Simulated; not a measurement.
# TiSi: from the formula to the lowest cell found, part 2 of 3

Given only the formula TiSi, which structure is lowest? The search draws trial cells, screens them on a coarse mesh and refines a short list.

DFT PBE, scalar-relativistic, plane waves, PAW. Earlier steps stand in the parts before.

## (5) Result of the screen

Every candidate ran the same short relaxation as the 3 shown (coarse mesh, wide smearing, loose thresholds, a cap of 16 moves). These free energies are rough; in metals and magnets they can be off by 0.1 eV/atom:

| name | ending | steps | start over the lowest end (meV/atom) | end over the lowest (meV/atom) | group at 0.1 Å | V (Å³/atom) | same as | kept |
| --- | --- | --- | --- | --- | --- | --- | --- | --- |
| c01 | converged | 4 | 32 | 0 | Cmcm | 14.9 | - | yes |
| c21 | converged | 5 | 160 | 1 | Pnma | 15.0 | - | yes |
| c07 | converged | 5 | 65 | 9 | I4_1/amd | 15.0 | - | yes |
| c23 | converged | 9 | 404 | 237 | Cmmm | 14.6 | - | no |
| c06 | converged | 3 | 248 | 242 | P4/mmm | 14.4 | - | no |
| c22 | converged | 4 | 356 | 274 | P2_13 | 15.4 | - | no |
| c05 | converged | 7 | 1897 | 274 | P2_13 | 15.4 | c22 | no |
| c16 | converged | 8 | 528 | 291 | P-6m2 | 15.0 | - | no |
| c09 | converged | 10 | 713 | 314 | P4/nmm | 15.3 | - | no |
| c13 | converged | 9 | 582 | 325 | Fm-3m | 16.5 | c09 | no |
| c03 | converged | 3 | 332 | 330 | Fm-3m | 16.5 | c09 | no |
| c18 | converged | 3 | 337 | 330 | Fm-3m | 16.5 | c09 | no |
| c19 | converged | 12 | 2189 | 380 | P4/mmm | 15.0 | - | no |
| c24 | converged | 8 | 1114 | 390 | P6_3/mmc | 17.0 | - | no |
| c10 | converged | 11 | 777 | 393 | Cmcm | 17.0 | c24 | no |
| c15 | converged | 3 | 511 | 475 | Pm-3m | 15.2 | - | no |
| c12 | converged | 3 | 522 | 475 | Pm-3m | 15.1 | c15 | no |
| c11 | converged | 4 | 552 | 475 | Pm-3m | 15.3 | c15 | no |
| c04 | converged | 12 | 1991 | 926 | P4/mmm | 17.9 | - | no |
| c20 | converged | 7 | 2497 | 943 | P6/mmm | 19.4 | - | no |
| c17 | converged | 11 | 3029 | 1240 | P4/mmm | 17.5 | - | no |
| c14 | converged | 12 | 3197 | 1340 | R3m | 22.6 | - | no |
| c02 | converged | 7 | 1882 | 1371 | F-43m | 24.2 | - | no |
| c08 | converged | 15 | 4850 | 1638 | P4_2/mnm | 23.8 | - | no |

17 distinct ends came out; «same as» is a loose match of shape and energy, which can merge near relatives. Kept for the converged mesh: c01, c21 and c07 (the three lowest, and up to three more within 150 meV/atom).

## (6) c01: relaxation on the finer mesh

The input, input.yaml:

```yaml
crystal:
  lattice:
    - [1.7655078906, -4.701738449, 0.0]
    - [1.7655078906, 4.701738449, 0.0]
    - [0.0, 0.0, 3.601035334]
  atoms:
    - { symbol: Ti, position: [0.1449191814, 0.8550808186, 0.25] }
    - { symbol: Ti, position: [0.8550808186, 0.1449191814, 0.75] }
    - { symbol: Si, position: [0.5829267092, 0.4170732908, 0.75] }
    - { symbol: Si, position: [0.4170732908, 0.5829267092, 0.25] }
basis:
  ecutwfc: 420
kpoints:
  mp_grid: { grid: [12, 12, 10] }
hamiltonian:
  xc: pbe
scf:
  occupations: { method: gaussian, width: 0.1 }
output:
  forces: true
  stress: true
  eigenvalues: true
relax:
  adjacent_minimum: "off"
  f_tol: 0.01
  max_steps: 80
  cell: { stress_tol: 0.05 }
```

Launch:

```console
> dft run input.yaml --threads 1 --pin off --max-ram 2560MiB --backend cpu --events-out ev --progress --plain --runs-dir out
```

Output, shortened:

```text
[...]
relax step   4: F+E_penalty+E_count = -6274.03661878 eV  Δ(F+E_penalty+E_count) = +8.550e-6 eV  max|allowed force component| = 8.452e-3 eV/Å  Δτ_max = 0.0000 Å  P = -0.002 GPa  Ω = 59.732 Å³  stress off target by 3.03e-2 GPa  SCF on the basis re-selected at this cell (its energy is not [...]
SCF converged after 7 iterations
Free energy (F): -6274.036619 eV
[...]
E sigma→0 (E₀):  -6274.032911 eV
[...]
  cell:  # Å, volume = 59.7320 Å³
    - [1.7621253974637527, -4.6998080623387635, 0.0]
    - [1.7621253974637527, 4.6998080623387635, 0.0]
    - [0.0, 0.0, 3.6062872598129196]
  atoms:
    - { symbol: Ti, position: [0.14414132794322715, 0.8558586720567729, 0.25] }
    - { symbol: Ti, position: [0.8558586720567729, 0.14414132794322715, 0.75] }
    - { symbol: Si, position: [0.5834182793998424, 0.4165817206001577, 0.75] }
    - { symbol: Si, position: [0.4165817206001577, 0.5834182793998424, 0.25] }
```

Wall time 85 s (1 thread of Intel Xeon at 2.70GHz, shared host); peak memory 0.59 GiB.

## (7) c21: relaxation on the finer mesh

The input, input.yaml:

```yaml
crystal:
  lattice:
    - [6.547299509, 0.0, 0.0]
    - [0.0, 3.6535247783, 0.0]
    - [0.0, 0.0, 5.0114075054]
  atoms:
    - { symbol: Ti, position: [0.8211293258, 0.75, 0.8696892647] }
    - { symbol: Ti, position: [0.1788706742, 0.25, 0.1303107353] }
    - { symbol: Ti, position: [0.6788706742, 0.25, 0.3696892647] }
    - { symbol: Ti, position: [0.3211293258, 0.75, 0.6303107353] }
    - { symbol: Si, position: [0.9573084888, 0.75, 0.353442355] }
    - { symbol: Si, position: [0.0426915112, 0.25, 0.646557645] }
    - { symbol: Si, position: [0.4573084888, 0.75, 0.146557645] }
    - { symbol: Si, position: [0.5426915112, 0.25, 0.853442355] }
basis:
  ecutwfc: 420
kpoints:
  mp_grid: { grid: [6, 8, 6] }
hamiltonian:
  xc: pbe
scf:
  occupations: { method: gaussian, width: 0.1 }
output:
  forces: true
  stress: true
  eigenvalues: true
relax:
  adjacent_minimum: "off"
  f_tol: 0.01
  max_steps: 80
  cell: { stress_tol: 0.05 }
```

Launch:

```console
> dft run input.yaml --threads 1 --pin off --max-ram 2560MiB --backend cpu --events-out ev --progress --plain --runs-dir out
```

Output:

```text
Warning: RAYON_NUM_THREADS=4 ignored (pool sized by the plan → 1); use --threads N
Engine: dft, x86_64-unknown-linux-gnu
Pseudopotentials: kind: paw
Pseudopotential: Ti, paw, valence charge 12, recommended cutoff 420 eV (normal), Ti.paw
Pseudopotential: Si, paw, valence charge 4, recommended cutoff 420 eV (normal), Si.paw
Functional definition: PBE
  parameter kappa = 0.804
  parameter beta = 0.06672455060314922
  exchange = pbe_x(kappa = kappa, mu = beta*pi^2/3)
  correlation = pbe_c(beta = beta)
Crystal: 8 atoms, lattice volume = 119.876 Å³
Basis set: ecut = 420 eV, 2341 PW (Γ), exchange–correlation on 90×50×72 points (8 copies of the dense FFT grid, shifted against one another)
Bands: 40, of which v1, the nominal top of the filled ones, is band 32 counted from 1 (31 counted from 0)
Symmetry: 8 space group operations
Space group: Pnma (ITA 62), of the structure as read, at distance tolerance 4.9e-5 Å
k-points: 80 of 288
Non-local potential: Ti, projectors of the file, l = 0: 3, l = 1: 2, l = 2: 3, l = 3: 1
Non-local potential: Si, projectors of the file, l = 0: 2, l = 1: 2, l = 2: 2
PAW form: soft (Blöchl's): semilocal exchange-correlation on the pseudo side does not see the compensation charge
PAW one-centre angular grid: Ti, 590 points (default); XC on 64 Gauss nodes
PAW one-centre angular grid: Si, 110 points (default); XC on 64 Gauss nodes
Initial density: superposition of atomic densities (neutral atoms: chi_scale 0, normalization atom), corrected by the library's trained network
Initial wavefunctions: pseudopotential atomic-orbital guess
Functional: x = pbe(κ = 0.804, μ = 0.2195149727645171), c = pbe(β = 0.06672455060314922)
SCF iter   1: F=—  HF=-12548.094770 eV  |F-HF|=—  |Δ(HF+E_count)|=         —  Δρ=4.46e-3  dr2=2.41e-2  ethr=1.77e-3  ⟨swp⟩=6.0  Hψ=13301  notcnv=0
preconditioner: auto → Kerker (q_TF=auto, 2.457 Å⁻¹)  [metal: Δε(μ)=0.011 eV  Ē_g=5.241 eV  σ=0.100 eV  W_gap=0.06  n_scr=32 (ndim 8)  ℏωp=19.2 eV  f_vac=0.000  D(μ)=2.60/eV (n_scr^D=16)]
SCF iter   2: F=—  HF=-12548.090017 eV  |F-HF|=—  |Δ(HF+E_count)|=   4.75e-3  Δρ=2.15e-3  dr2=4.65e-3  ethr=3.76e-5  ⟨swp⟩=2.0  Hψ=4338  notcnv=0  defer=1
SCF iter   3: F=—  HF=-12548.089292 eV  |F-HF|=—  |Δ(HF+E_count)|=   7.25e-4  Δρ=7.17e-4  dr2=8.26e-4  ethr=7.26e-6  ⟨swp⟩=2.8  Hψ=5367  notcnv=0  defer=1
SCF iter   4: F=—  HF=-12548.089167 eV  |F-HF|=—  |Δ(HF+E_count)|=   1.25e-4  Δρ=1.88e-4  dr2=5.01e-5  ethr=1.29e-6  ⟨swp⟩=2.0  Hψ=4137  notcnv=0  defer=1
SCF iter   5: F=—  HF=-12548.089175 eV  |F-HF|=—  |Δ(HF+E_count)|=   8.06e-6  Δρ=3.81e-5  dr2=1.25e-6  ethr=7.83e-8  ⟨swp⟩=2.0  Hψ=4294  notcnv=0  defer=1
SCF iter   6: F=-12548.089175 eV  HF=-12548.089175 eV  |F-HF|=1.25e-8  |Δ(HF+E_count)|=  6.93e-10  Δρ=9.15e-6  dr2=9.03e-8  ethr=1.56e-10  ⟨swp⟩=8.0  Hψ=13988  notcnv=0
SCF 1 converged in 6 iterations: F = -12548.089175 eV  dr2 = 9.03e-8
relax step   1: F+E_penalty+E_count = -12548.08917504 eV  Δ(F+E_penalty+E_count) = +0.000e0 eV  max|allowed force component| = 1.353e-1 eV/Å  Δτ_max = 0.0000 Å  P = -0.550 GPa  Ω = 119.876 Å³  (6 SCF iters, dr2 threshold 1.00e-7 eV, accepted)
Crystal: 8 atoms, lattice volume = 119.246 Å³
Basis set: ecut = 420 eV, 2317 PW (Γ), exchange–correlation on 90×50×72 points (8 copies of the dense FFT grid, shifted against one another)
Initial density: handed on by an earlier stage of this run
Initial wavefunctions: those handed on with the density
iter 1 solved again at ethr=1.25e-5 eV; its pass at ethr=3.10e-3 eV (dr2=8.01e-3 eV) is discarded
SCF iter   1: F=—  HF=-12548.097217 eV  |F-HF|=—  |Δ(HF+E_count)|=         —  Δρ=2.40e-3  dr2=7.84e-3  ethr=1.25e-5  ⟨swp⟩=2.1  Hψ=14223  notcnv=0
preconditioner: auto → Kerker (q_TF=auto, 2.460 Å⁻¹)  [metal: Δε(μ)=0.059 eV  Ē_g=5.282 eV  σ=0.100 eV  W_gap=0.31  n_scr=32 (ndim 8)  ℏωp=19.2 eV  f_vac=0.000  D(μ)=2.50/eV (n_scr^D=12)]
SCF iter   2: F=—  HF=-12548.095783 eV  |F-HF|=—  |Δ(HF+E_count)|=   1.43e-3  Δρ=1.38e-3  dr2=3.28e-3  ethr=1.23e-5  ⟨swp⟩=1.0  Hψ=3200  notcnv=0
SCF iter   3: F=—  HF=-12548.094800 eV  |F-HF|=—  |Δ(HF+E_count)|=   9.83e-4  Δρ=1.52e-4  dr2=2.93e-5  ethr=5.12e-6  ⟨swp⟩=2.0  Hψ=4444  notcnv=0
SCF iter   4: F=—  HF=-12548.094842 eV  |F-HF|=—  |Δ(HF+E_count)|=   4.19e-5  Δρ=6.41e-5  dr2=4.63e-6  ethr=4.57e-8  ⟨swp⟩=2.2  Hψ=4412  notcnv=0
iter 5 did not close the SCF: its close was put off for the readings that it lacked (scf_convergence_deferred on its scf_iter line)
SCF iter   5: F=-12548.094841 eV  HF=-12548.094841 eV  |F-HF|=2.52e-8  |Δ(HF+E_count)|=   6.60e-7  Δρ=9.15e-6  dr2=8.84e-8  ethr=7.23e-9  ⟨swp⟩=2.2  Hψ=4331  notcnv=0
SCF iter   6: F=-12548.094841 eV  HF=-12548.094841 eV  |F-HF|=5.68e-9  |Δ(HF+E_count)|=   8.71e-9  Δρ=3.10e-6  dr2=1.04e-8  ethr=1.38e-10  ⟨swp⟩=2.5  Hψ=11198  notcnv=0
SCF 2 converged in 6 iterations: F = -12548.094841 eV  dr2 = 1.04e-8
relax step   2: F+E_penalty+E_count = -12548.09484139 eV  Δ(F+E_penalty+E_count) = -5.666e-3 eV  max|allowed force component| = 3.402e-2 eV/Å  Δτ_max = 0.0238 Å  P = +0.132 GPa  Ω = 119.246 Å³  energy of the carried Pulay correction = +9.340e-5 eV  (6 SCF iters, dr2 threshold 8.00e-7 eV, accepted)
Crystal: 8 atoms, lattice volume = 119.387 Å³
iter 1 solved again at ethr=4.76e-7 eV; its pass at ethr=3.10e-3 eV (dr2=3.05e-4 eV) is discarded
SCF iter   1: F=—  HF=-12548.095472 eV  |F-HF|=—  |Δ(HF+E_count)|=         —  Δρ=4.91e-4  dr2=3.19e-4  ethr=4.76e-7  ⟨swp⟩=2.6  Hψ=15570  notcnv=0
preconditioner: auto → Kerker (q_TF=auto, 2.459 Å⁻¹)  [metal: Δε(μ)=0.006 eV  Ē_g=5.282 eV  σ=0.100 eV  W_gap=0.03  n_scr=32 (ndim 8)  ℏωp=19.2 eV  f_vac=0.000  D(μ)=2.56/eV (n_scr^D=12)]
SCF iter   2: F=—  HF=-12548.095410 eV  |F-HF|=—  |Δ(HF+E_count)|=   6.15e-5  Δρ=2.79e-4  dr2=1.26e-4  ethr=4.76e-7  ⟨swp⟩=1.0  Hψ=3200  notcnv=0
SCF iter   3: F=—  HF=-12548.095412 eV  |F-HF|=—  |Δ(HF+E_count)|=   2.00e-6  Δρ=3.52e-5  dr2=2.43e-6  ethr=1.97e-7  ⟨swp⟩=2.0  Hψ=4447  notcnv=0
iter 4 did not close the SCF: its close was put off for the readings that it lacked (scf_convergence_deferred on its scf_iter line)
SCF iter   4: F=-12548.095412 eV  HF=-12548.095412 eV  |F-HF|=4.91e-8  |Δ(HF+E_count)|=   7.77e-7  Δρ=1.39e-5  dr2=1.90e-7  ethr=3.80e-9  ⟨swp⟩=2.0  Hψ=4415  notcnv=0
iter 5 did not close the SCF: its close was put off for the readings that it lacked (scf_convergence_deferred on its scf_iter line)
SCF iter   5: F=-12548.095412 eV  HF=-12548.095412 eV  |F-HF|=1.98e-8  |Δ(HF+E_count)|=   1.10e-8  Δρ=4.61e-6  dr2=2.50e-8  ethr=2.97e-10  ⟨swp⟩=2.7  Hψ=5258  notcnv=0
SCF iter   6: F=-12548.095412 eV  HF=-12548.095412 eV  |F-HF|=1.12e-9  |Δ(HF+E_count)|=   5.20e-9  Δρ=1.37e-6  dr2=1.87e-9  ethr=3.91e-11  ⟨swp⟩=1.9  Hψ=10836  notcnv=0
SCF 3 converged in 6 iterations: F = -12548.095412 eV  dr2 = 1.87e-9
relax step   3: F+E_penalty+E_count = -12548.09541156 eV  Δ(F+E_penalty+E_count) = -5.702e-4 eV  max|allowed force component| = 6.427e-3 eV/Å  Δτ_max = 0.0043 Å  P = -0.002 GPa  Ω = 119.387 Å³  energy of the carried Pulay correction = +7.248e-5 eV  (6 SCF iters, dr2 threshold 2.87e-7 eV, accepted)
Initial wavefunctions: pseudopotential atomic-orbital guess (no wavefunctions were taken with the density)
iter 1 solved again at ethr=3.57e-7 eV; its pass at ethr=3.10e-3 eV (dr2=2.29e-4 eV) is discarded
SCF iter   1: F=—  HF=-12548.095302 eV  |F-HF|=—  |Δ(HF+E_count)|=         —  Δρ=3.79e-6  dr2=4.85e-9  ethr=3.57e-7  ⟨swp⟩=3.3  Hψ=21165  notcnv=0
eigensolver tolerance schedule: the retry pair's looser diagonalisation over-reported the residual by 47178.99 of it (diagonalisation noise at an unbounded share of the residual, at the tolerance the schedule requests for it); recorded, not acted on — ethr = c·dr2/N_el stays at c = 1.0e-1
preconditioner: auto → Kerker (q_TF=auto, 2.459 Å⁻¹)  [metal: Δε(μ)=0.057 eV  Ē_g=5.281 eV  σ=0.100 eV  W_gap=0.29  n_scr=32 (ndim 8)  ℏωp=19.2 eV  f_vac=0.000  D(μ)=2.55/eV (n_scr^D=12)]
SCF iter   2: F=—  HF=-12548.095345 eV  |F-HF|=—  |Δ(HF+E_count)|=   4.31e-5  Δρ=1.93e-6  dr2=9.08e-10  ethr=7.58e-12  ⟨swp⟩=3.5  Hψ=7146  notcnv=0
SCF iter   3: F=—  HF=-12548.095345 eV  |F-HF|=—  |Δ(HF+E_count)|=   1.24e-9  Δρ=9.17e-7  dr2=2.76e-10  ethr=1.42e-12  ⟨swp⟩=1.0  Hψ=3228  notcnv=0
iter 4 did not close the SCF: its close was put off for the readings that it lacked (scf_convergence_deferred on its scf_iter line)
SCF iter   4: F=-12548.095345 eV  HF=-12548.095345 eV  |F-HF|=7.28e-12  |Δ(HF+E_count)|=  3.38e-10  Δρ=1.16e-7  dr2=2.13e-11  ethr=1.00e-12  ⟨swp⟩=2.0  Hψ=4347  notcnv=0
iter 5 did not close the SCF: its close was put off for the readings that it lacked (scf_convergence_deferred on its scf_iter line)
SCF iter   5: F=-12548.095345 eV  HF=-12548.095345 eV  |F-HF|=0.00e0  |Δ(HF+E_count)|=  3.64e-12  Δρ=4.92e-8  dr2=3.53e-12  ethr=1.00e-12  ⟨swp⟩=1.0  Hψ=3200  notcnv=0
iter 6 did not close the SCF: its close was put off for the readings that it lacked (scf_convergence_deferred on its scf_iter line)
SCF iter   6: F=-12548.095345 eV  HF=-12548.095345 eV  |F-HF|=1.82e-12  |Δ(HF+E_count)|=  1.82e-12  Δρ=9.55e-9  dr2=1.23e-13  ethr=1.00e-12  ⟨swp⟩=1.0  Hψ=3200  notcnv=0
iter 7 did not close the SCF: its close was put off for the readings that it lacked (scf_convergence_deferred on its scf_iter line)
SCF iter   7: F=-12548.095345 eV  HF=-12548.095345 eV  |F-HF|=3.64e-12  |Δ(HF+E_count)|=  1.82e-12  Δρ=3.01e-9  dr2=1.42e-14  ethr=1.00e-12  ⟨swp⟩=1.0  Hψ=3200  notcnv=0
SCF iter   8: F=-12548.095345 eV  HF=-12548.095345 eV  |F-HF|=3.64e-12  |Δ(HF+E_count)|=    0.00e0  Δρ=8.97e-10  dr2=6.58e-16  ethr=1.00e-12  ⟨swp⟩=1.0  Hψ=6754  notcnv=0
SCF 4 converged in 8 iterations: F = -12548.095345 eV  dr2 = 6.58e-16
relax step   4: F+E_penalty+E_count = -12548.09534542 eV  Δ(F+E_penalty+E_count) = +6.614e-5 eV  max|allowed force component| = 6.435e-3 eV/Å  Δτ_max = 0.0000 Å  P = -0.003 GPa  Ω = 119.387 Å³  stress off target by 2.30e-2 GPa  SCF on the basis re-selected at this cell (its energy is not comparable with the rows above)  (8 SCF iters)
basis re-selected at this cell: Δ(F+E_penalty+E_count) = +6.614e-5 eV, ΔP = -0.000 GPa vs the last step (what re-selecting the basis moved, of the pressure what is left beyond the Pulay correction that the steps carried, after the strain that the cell walked since its last selection, with what the two solves' SCF thresholds leave and, on support functions, any second-order correction that the steps lacked; it is no measure of the basis error at this ecutwfc). This SCF's stress stands 2.30e-2 GPa from its target on what of the cell is left free (relax.cell.stress_tol is 5.00e-2 GPa) and its largest allowed force component is 6.44e-3 eV/Å (relax.f_tol is 1.00e-2 eV/Å): within both
SCF converged after 8 iterations
Free energy (F): -12548.095345 eV
Harris-Foulkes:  -12548.095345 eV  (|F-HF|=3.64e-12)
Internal energy: -12548.082594 eV  (E = F + TS)
E sigma→0 (E₀):  -12548.088970 eV
Entropy (-TS):   -0.012752 eV (-1.594 meV/atom)
Fermi energy:    12.826827 eV
--- Per-component energies (eV) ---
  E_band       = -554.460007
  E_kinetic    = 1264.802413
  E_local      = -3733.546159  (includes V_loc(G=0)·N_el)
  E_nonlocal   = 135.616059
  E_hartree    = 1579.745703
  E_xc         = -619.327915
  E_vxc        = -686.567881  (∫ρ·V_xc dr)
  E_paw        = -6242.246836  (= ΣΔE_a)
  E_vpaw       = -694.256349  (= ΣTr[D̂ρ^β])
  E_aug_tail   = 0.000505  (compensation charges beyond the density's cutoff)
  E_ewald      = -4933.126363
  E_smearing   = -0.012752  (= −TS)
  E_closure    = 0.000000  (closes the sum)
  Σ components = -12548.095345   (vs F -12548.095345, Δ=0.00e0)
--- Forces (eV/Å), atoms counted from 1 ---
  atom   1  Ti    -0.00459308    -0.00000000     0.00414291
  atom   2  Ti     0.00459308     0.00000000    -0.00414291
  atom   3  Ti     0.00459308     0.00000000     0.00414291
  atom   4  Ti    -0.00459308    -0.00000000    -0.00414291
  atom   5  Si    -0.00643542     0.00000000     0.00384059
  atom   6  Si     0.00643542    -0.00000000    -0.00384059
  atom   7  Si    -0.00643542     0.00000000    -0.00384059
  atom   8  Si     0.00643542    -0.00000000     0.00384059
  max |Σ_I F_I| component: 5.53e-18 eV/Å
--- Stress (GPa, compression-positive) ---
       -0.018700      -0.000000      -0.000000
       -0.000000      -0.012541       0.000000
       -0.000000       0.000000       0.023044
  P = ⅓ Tr σ = -0.0027 GPa (-0.027 kbar)
--- Band table (eV; the first three rows and the last of 80) ---
  k-point 0: bands = ["-43.9509", "-43.9334", "-43.9237", "-43.9156", "-20.3226", "-20.3209", "-20.2898", "-20.2610", "-20.2566", "-20.2345", "-20.2166", "-20.1875", "-20.1590", "-20.1575", "-20.1479", "-20.1170", "1.0142", "2.6090", "6.2056", "6.4653", "8.1845", "9.0953", "9.1100", "9.5826", "10.1465", "10.6193", "10.6756", "10.8269", "12.1582", "12.3545", "12.5179", "12.6433", "13.1616", "13.3956", "13.4587", "13.4886", "13.8515", "14.0351", "14.1612", "15.0128"]
  k-point 1: bands = ["-43.9492", "-43.9322", "-43.9256", "-43.9167", "-20.3338", "-20.3064", "-20.2732", "-20.2730", "-20.2561", "-20.2277", "-20.2127", "-20.1924", "-20.1656", "-20.1614", "-20.1476", "-20.1226", "1.1451", "2.5643", "6.0737", "6.6107", "7.5145", "9.0233", "9.5875", "9.8281", "9.9951", "10.4872", "10.8021", "11.0170", "12.3291", "12.4542", "12.4626", "12.5292", "12.9819", "13.3152", "13.5330", "13.6700", "13.7534", "14.0924", "14.1102", "14.6543"]
  k-point 2: bands = ["-43.9443", "-43.9308", "-43.9287", "-43.9197", "-20.3349", "-20.2993", "-20.2829", "-20.2427", "-20.2406", "-20.2312", "-20.2060", "-20.2018", "-20.1827", "-20.1722", "-20.1467", "-20.1348", "1.5028", "2.3699", "5.9012", "6.5328", "7.2572", "8.6520", "9.6456", "9.9938", "10.1275", "10.4785", "11.1209", "11.4367", "11.9870", "12.5174", "12.5321", "12.5852", "12.8094", "13.3837", "13.5096", "13.7124", "13.9814", "14.0572", "14.2258", "14.4927"]
  k-point 79: bands = ["-43.9285", "-43.9285", "-43.9285", "-43.9285", "-20.3236", "-20.3236", "-20.3236", "-20.3236", "-20.2286", "-20.2286", "-20.2286", "-20.2286", "-20.1513", "-20.1513", "-20.1513", "-20.1513", "4.3260", "4.3260", "4.3260", "4.3260", "8.1344", "8.1344", "8.1344", "8.1344", "10.5502", "10.5502", "10.5502", "10.5502", "11.5252", "11.5252", "11.5252", "11.5252", "14.0799", "14.0799", "14.0799", "14.0799", "14.5713", "14.5713", "14.5713", "14.5713"]
--- Relaxed structure (3 steps of the walk, 3 accepted, 1 SCFs on fresh bases) ---
  F+E_penalty+E_count = -12548.09534542 eV   max|allowed force component| = 6.435e-3 eV/Å   (the final SCF, on the basis selected at the relaxed cell)
  cell:  # Å, volume = 119.3873 Å³
    - [6.535007885752856, 0.0, 0.0]
    - [0.0, 3.647861383821559, 0.0]
    - [0.0, 0.0, 5.008105953832401]
  atoms:
    - { symbol: Ti, position: [0.8238742412712234, 0.7500000000000001, 0.8711870951250795] }
    - { symbol: Ti, position: [0.17612575872877648, 0.25000000000000006, 0.12881290487492061] }
    - { symbol: Ti, position: [0.6761257587287767, 0.25000000000000006, 0.37118709512507947] }
    - { symbol: Ti, position: [0.32387424127122344, 0.7500000000000001, 0.6288129048749207] }
    - { symbol: Si, position: [0.956066678022232, 0.7500000000000001, 0.3539977868642614] }
    - { symbol: Si, position: [0.04393332197776798, 0.25000000000000006, 0.6460022131357387] }
    - { symbol: Si, position: [0.45606667802223205, 0.7500000000000001, 0.1460022131357386] }
    - { symbol: Si, position: [0.5439333219777681, 0.25000000000000006, 0.8539977868642614] }
```

Run time: 1.8 min. Hardware: 1 thread of Intel Xeon at 2.70GHz, shared host; peak memory 0.6 GiB.

The steps of the relaxation:

| step | energy from step 1 (eV/cell) | largest force component (eV/Å) | pressure (GPa) | volume (Å³) |
| --- | --- | --- | --- | --- |
| 1 | 0.0000 | 0.1353 | -0.55 | 119.88 |
| 2 | -0.0057 | 0.0340 | 0.13 | 119.25 |
| 3 | -0.0062 | 0.0064 | 0.00 | 119.39 |
| 4 | -0.0062 | 0.0064 | 0.00 | 119.39 |

Step 1 is the start. Step 4 repeats the geometry before it on a plane-wave basis chosen anew for that cell, so its energy need not be comparable with the rows above.

|  | before | after | change |
| --- | --- | --- | --- |
| a (Å) | 6.547 | 6.535 | -0.2 % |
| b (Å) | 3.654 | 3.648 | -0.2 % |
| c (Å) | 5.011 | 5.008 | -0.1 % |
| volume (Å³/atom) | 14.98 | 14.92 | -0.4 % |
| shortest distance (Å) | 2.410 | 2.407 | -0.1 % |
| space group (0.01 Å) | Pnma | Pnma | same |

The run keeps the 8 symmetry operations of the start, so it could not have lowered the symmetry.

(Continued in part 3 of 3.)
